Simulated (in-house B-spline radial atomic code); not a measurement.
# No⁵⁺: a fraction of an electron moved 4f → 5f, part 2 of 2

How does the TPSSh energy of No⁵⁺ change when part of an electron is moved 4f → 5f?

Calculated with an in-house B-spline radial atomic code; scalar-relativistic (X2C) TPSSh, spin-polarised. How does the TPSSh energy of No⁵⁺ change when part of an electron is moved 4f → 5f?

## (7) 0.625 electron moved 4f → 5f

The run's settings:

```ini
Z = 102
electrons = 97.0
configuration = [Xe] 4f13.375 5d10 5f11.625 6s2 6p6
hamiltonian = x2c
method = tpssh
spin_polarised = True
nucleus = fermi
rms_radius = 5.8989240695087215
mass_number = 259
atomic_mass = 259.100998364
speed_of_light = 137.035999084
```

Main fields:

```text
status: converged
scf [iteration, energy, orbital gradient]:
  - [1, -36578.3089842, 0.174]
  - [2, -36578.3175734, 0.00263]
  - [3, -36578.3176193, 0.000883]
  - [4, -36578.3176213, 0.00041]
  - [5, -36578.3176216, 5.54e-05]
  - [6, -36578.3176216, 2.25e-05]
  - [7, -36578.3176216, 9.02e-06]
  - [8, -36578.3176216, 2.49e-06]
  - [9, -36578.3176216, 9.15e-07]
energy [hartree]: {"total": -36578.3176216, "kinetic": 47854.0925577, "nuclear": -97068.3062011, "coulomb": 13224.1999735, "exact_exchange": -57.7710688155, "xc": -530.532882781}
orbitals [hartree, bohr; first row names the columns]:
  - ["name", "occ", "eps", "<r>"]
  - ["1s up", 1.0, -5490.3353, 0.010606]
  - ["1s down", 1.0, -5490.3354, 0.010606]
  - ["2s up", 1.0, -1072.2596, 0.047534]
  - ["2s down", 1.0, -1072.2585, 0.047534]
  - ["2p up", 3.0, -864.46228, 0.045876]
  - ["2p down", 3.0, -864.46083, 0.045875]
  - ["3s up", 1.0, -282.24531, 0.12523]
  - ["3s down", 1.0, -282.19938, 0.12522]
  - ["3p up", 3.0, -225.57219, 0.13127]
  - ["3p down", 3.0, -225.51838, 0.13126]
  - ["3d up", 5.0, -179.76877, 0.12152]
  - ["3d down", 5.0, -179.72118, 0.12149]
  - ["4s up", 1.0, -78.503469, 0.26962]
  - ["4s down", 1.0, -78.440469, 0.26966]
  - ["4p up", 3.0, -59.8801, 0.29313]
  - ["4p down", 3.0, -59.822666, 0.29318]
  - ["4d up", 5.0, -42.586946, 0.30459]
  - ["4d down", 5.0, -42.525985, 0.30465]
  - ["5s up", 1.0, -20.255982, 0.54472]
  - ["5s down", 1.0, -20.192792, 0.54443]
  - ["5p up", 3.0, -14.177467, 0.61424]
  - ["5p down", 3.0, -14.104429, 0.61385]
  - ["4f up", 7.0, -26.056889, 0.29318]
  - ["4f down", 6.375, -25.959372, 0.29334]
  - ["5d up", 5.0, -8.1807891, 0.70718]
  - ["5d down", 5.0, -8.0955333, 0.70704]
  - ["5f up", 7.0, -2.7819461, 0.92944]
  - ["5f down", 4.625, -2.6790682, 0.93734]
  - ["6s up", 1.0, -4.7819634, 1.1621]
  - ["6s down", 1.0, -4.7264669, 1.167]
  - ["6p up", 3.0, -3.2221493, 1.4056]
  - ["6p down", 3.0, -3.1853347, 1.4137]
sum_r [bohr^k]: {"-1": 1016.523, "1": 45.38419, "2": 40.64471}
energy_minus_base [hartree]: 14.4134647
```

It took 0.45 s on 1 thread, shared host.

## (8) 0.75 electron moved 4f → 5f

Settings: those of step 7 with these lines changed.

```diff
@@ -2,3 +2,3 @@
 electrons = 97.0
-configuration = [Xe] 4f13.375 5d10 5f11.625 6s2 6p6
+configuration = [Xe] 4f13.25 5d10 5f11.75 6s2 6p6
 hamiltonian = x2c
```

Main fields:

```text
status: converged
scf [iteration, energy, orbital gradient]:
  - [1, -36575.39348, 0.174]
  - [2, -36575.402073, 0.00265]
  - [3, -36575.4021194, 0.000887]
  - [4, -36575.4021215, 0.000411]
  - [5, -36575.4021218, 5.7e-05]
  - [6, -36575.4021218, 2.24e-05]
  - [7, -36575.4021218, 9.36e-06]
  - [8, -36575.4021218, 2.5e-06]
  - [9, -36575.4021218, 8.94e-07]
energy [hartree]: {"total": -36575.4021218, "kinetic": 47851.6425527, "nuclear": -97054.9632075, "coulomb": 13216.0127209, "exact_exchange": -57.7351234542, "xc": -530.359064475}
orbitals [hartree, bohr; first row names the columns]:
  - ["name", "occ", "eps", "<r>"]
  - ["1s up", 1.0, -5490.469, 0.010606]
  - ["1s down", 1.0, -5490.469, 0.010606]
  - ["2s up", 1.0, -1072.4019, 0.047535]
  - ["2s down", 1.0, -1072.4006, 0.047534]
  - ["2p up", 3.0, -864.60417, 0.045876]
  - ["2p down", 3.0, -864.60253, 0.045876]
  - ["3s up", 1.0, -282.39934, 0.12523]
  - ["3s down", 1.0, -282.34804, 0.12522]
  - ["3p up", 3.0, -225.72592, 0.13127]
  - ["3p down", 3.0, -225.66571, 0.13125]
  - ["3d up", 5.0, -179.92226, 0.12151]
  - ["3d down", 5.0, -179.86899, 0.12149]
  - ["4s up", 1.0, -78.625258, 0.26954]
  - ["4s down", 1.0, -78.551955, 0.26958]
  - ["4p up", 3.0, -59.992639, 0.29301]
  - ["4p down", 3.0, -59.925453, 0.29307]
  - ["4d up", 5.0, -42.695349, 0.30441]
  - ["4d down", 5.0, -42.624351, 0.30448]
  - ["5s up", 1.0, -20.295339, 0.54423]
  - ["5s down", 1.0, -20.23145, 0.54401]
  - ["5p up", 3.0, -14.206271, 0.61359]
  - ["5p down", 3.0, -14.134311, 0.61328]
  - ["4f up", 7.0, -26.17292, 0.29287]
  - ["4f down", 6.25, -26.060247, 0.29307]
  - ["5d up", 5.0, -8.2004885, 0.70615]
  - ["5d down", 5.0, -8.1177449, 0.7061]
  - ["5f up", 7.0, -2.7914008, 0.92674]
  - ["5f down", 4.75, -2.6925645, 0.93443]
  - ["6s up", 1.0, -4.7848313, 1.1612]
  - ["6s down", 1.0, -4.73179, 1.166]
  - ["6p up", 3.0, -3.2235339, 1.4047]
  - ["6p down", 3.0, -3.1884887, 1.4124]
sum_r [bohr^k]: {"-1": 1016.393, "1": 45.40264, "2": 40.6377}
energy_minus_base [hartree]: 17.3289645
```

Run time: 0.51 s. Hardware: 1 thread, shared host.

## (9) 0.875 electron moved 4f → 5f

Settings: those of step 8 with these lines changed.

```diff
@@ -2,3 +2,3 @@
 electrons = 97.0
-configuration = [Xe] 4f13.25 5d10 5f11.75 6s2 6p6
+configuration = [Xe] 4f13.125 5d10 5f11.875 6s2 6p6
 hamiltonian = x2c
```

Main fields:

```text
status: converged
scf [iteration, energy, orbital gradient]:
  - [1, -36572.4670501, 0.174]
  - [2, -36572.4756367, 0.00273]
  - [3, -36572.4757006, 0.000873]
  - [4, -36572.475703, 0.000412]
  - [5, -36572.4757033, 6.05e-05]
  - [6, -36572.4757033, 2.48e-05]
  - [7, -36572.4757033, 1.05e-05]
  - [8, -36572.4757033, 2.51e-06]
  - [9, -36572.4757033, 8.73e-07]
energy [hartree]: {"total": -36572.4757033, "kinetic": 47849.1818768, "nuclear": -97041.6118525, "coulomb": 13207.8408213, "exact_exchange": -57.7002003133, "xc": -530.186348537}
orbitals [hartree, bohr; first row names the columns]:
  - ["name", "occ", "eps", "<r>"]
  - ["1s up", 1.0, -5490.6027, 0.010606]
  - ["1s down", 1.0, -5490.6027, 0.010606]
  - ["2s up", 1.0, -1072.5442, 0.047535]
  - ["2s down", 1.0, -1072.5428, 0.047535]
  - ["2p up", 3.0, -864.74616, 0.045876]
  - ["2p down", 3.0, -864.74432, 0.045876]
  - ["3s up", 1.0, -282.55346, 0.12523]
  - ["3s down", 1.0, -282.49677, 0.12522]
  - ["3p up", 3.0, -225.87972, 0.13127]
  - ["3p down", 3.0, -225.81309, 0.13125]
  - ["3d up", 5.0, -180.07583, 0.12151]
  - ["3d down", 5.0, -180.01687, 0.12148]
  - ["4s up", 1.0, -78.746957, 0.26946]
  - ["4s down", 1.0, -78.663314, 0.26951]
  - ["4p up", 3.0, -60.105071, 0.29289]
  - ["4p down", 3.0, -60.0281, 0.29295]
  - ["4d up", 5.0, -42.803657, 0.30422]
  - ["4d down", 5.0, -42.72259, 0.30431]
  - ["5s up", 1.0, -20.334531, 0.54375]
  - ["5s down", 1.0, -20.269973, 0.5436]
  - ["5p up", 3.0, -14.234934, 0.61294]
  - ["5p down", 3.0, -14.164074, 0.61271]
  - ["4f up", 7.0, -26.288929, 0.29257]
  - ["4f down", 6.125, -26.161047, 0.29279]
  - ["5d up", 5.0, -8.2200919, 0.70512]
  - ["5d down", 5.0, -8.1398652, 0.70517]
  - ["5f up", 7.0, -2.8008409, 0.92407]
  - ["5f down", 4.875, -2.7060434, 0.93156]
  - ["6s up", 1.0, -4.7876581, 1.1604]
  - ["6s down", 1.0, -4.7370522, 1.165]
  - ["6p up", 3.0, -3.2248979, 1.4038]
  - ["6p down", 3.0, -3.1916023, 1.4112]
sum_r [bohr^k]: {"-1": 1016.262, "1": 45.42094, "2": 40.63049}
energy_minus_base [hartree]: 20.255383
```

Wall time 0.43 s (1 thread, shared host).

## (10) 1 electron moved 4f → 5f

Settings: those of step 9 with these lines changed.

```diff
@@ -2,3 +2,3 @@
 electrons = 97.0
-configuration = [Xe] 4f13.125 5d10 5f11.875 6s2 6p6
+configuration = [Xe] 4f13 5d10 5f12 6s2 6p6
 hamiltonian = x2c
```

Main fields:

```text
status: converged
scf [iteration, energy, orbital gradient]:
  - [1, -36569.5297158, 0.174]
  - [2, -36569.5383109, 0.00273]
  - [3, -36569.5383705, 0.000881]
  - [4, -36569.538373, 0.000412]
  - [5, -36569.5383732, 6.19e-05]
  - [6, -36569.5383732, 2.42e-05]
  - [7, -36569.5383732, 1.07e-05]
  - [8, -36569.5383732, 2.52e-06]
  - [9, -36569.5383732, 8.51e-07]
energy [hartree]: {"total": -36569.5383732, "kinetic": 47846.7105425, "nuclear": -97028.2520502, "coulomb": 13199.6841763, "exact_exchange": -57.6663034454, "xc": -530.014738431}
orbitals [hartree, bohr; first row names the columns]:
  - ["name", "occ", "eps", "<r>"]
  - ["1s up", 1.0, -5490.7365, 0.010606]
  - ["1s down", 1.0, -5490.7365, 0.010606]
  - ["2s up", 1.0, -1072.6866, 0.047535]
  - ["2s down", 1.0, -1072.685, 0.047535]
  - ["2p up", 3.0, -864.88823, 0.045877]
  - ["2p down", 3.0, -864.8862, 0.045876]
  - ["3s up", 1.0, -282.70766, 0.12523]
  - ["3s down", 1.0, -282.64556, 0.12521]
  - ["3p up", 3.0, -226.0336, 0.13127]
  - ["3p down", 3.0, -225.96052, 0.13125]
  - ["3d up", 5.0, -180.22948, 0.12151]
  - ["3d down", 5.0, -180.16481, 0.12148]
  - ["4s up", 1.0, -78.868568, 0.26939]
  - ["4s down", 1.0, -78.774545, 0.26944]
  - ["4p up", 3.0, -60.217397, 0.29277]
  - ["4p down", 3.0, -60.130607, 0.29284]
  - ["4d up", 5.0, -42.911871, 0.30403]
  - ["4d down", 5.0, -42.820702, 0.30413]
  - ["5s up", 1.0, -20.373557, 0.54327]
  - ["5s down", 1.0, -20.308361, 0.54318]
  - ["5p up", 3.0, -14.263457, 0.61229]
  - ["5p down", 3.0, -14.193718, 0.61214]
  - ["4f up", 7.0, -26.404918, 0.29226]
  - ["4f down", 6.0, -26.261773, 0.29252]
  - ["5d up", 5.0, -8.2396005, 0.7041]
  - ["5d down", 5.0, -8.161895, 0.70425]
  - ["5f up", 7.0, -2.8102667, 0.92142]
  - ["5f down", 5.0, -2.7195052, 0.92871]
  - ["6s up", 1.0, -4.7904447, 1.1596]
  - ["6s down", 1.0, -4.7422546, 1.164]
  - ["6p up", 3.0, -3.2262419, 1.4029]
  - ["6p down", 3.0, -3.1946765, 1.41]
sum_r [bohr^k]: {"-1": 1016.132, "1": 45.43909, "2": 40.62309}
energy_minus_base [hartree]: 23.192713
```

It took 0.43 s on 1 thread, shared host.

## (11) Results

The summary covers parts 1 to 2.

| fraction | energy change (eV) | less the straight line (eV) | level 4f down (eV) | level 5f down (eV) | sum of <r²> (bohr²) |
| --- | --- | --- | --- | --- | --- |
| 0 | 0.0000 | 0.0000 | -692.63 | -71.057 | 40.677 |
| 0.125 | 77.8463 | -1.0420 | -695.39 | -71.427 | 40.671 |
| 0.25 | 155.9906 | -1.7858 | -698.14 | -71.796 | 40.664 |
| 0.375 | 234.4329 | -2.2318 | -700.89 | -72.165 | 40.658 |
| 0.5 | 313.1729 | -2.3801 | -703.64 | -72.533 | 40.652 |
| 0.625 | 392.2104 | -2.2308 | -706.39 | -72.901 | 40.645 |
| 0.75 | 471.5451 | -1.7843 | -709.14 | -73.268 | 40.638 |
| 0.875 | 551.1770 | -1.0406 | -711.88 | -73.635 | 40.630 |
| 1 | 631.1059 | 0.0000 | -714.62 | -74.002 | 40.623 |

What this shows: From fraction 0 to 1 the energy changes by 631.106 eV. It sags under the straight line by up to 2.38 eV (at 0.5). Slater's transition state, the slope from the orbital energies at fraction 0.5 (Janak's theorem), gives 631.110 eV for the whole step. Here exact exchange is taken at spherical fractional occupations, which leaves self-interaction in open p, d and f shells; that spoils the energies somewhat, at whole numbers too.
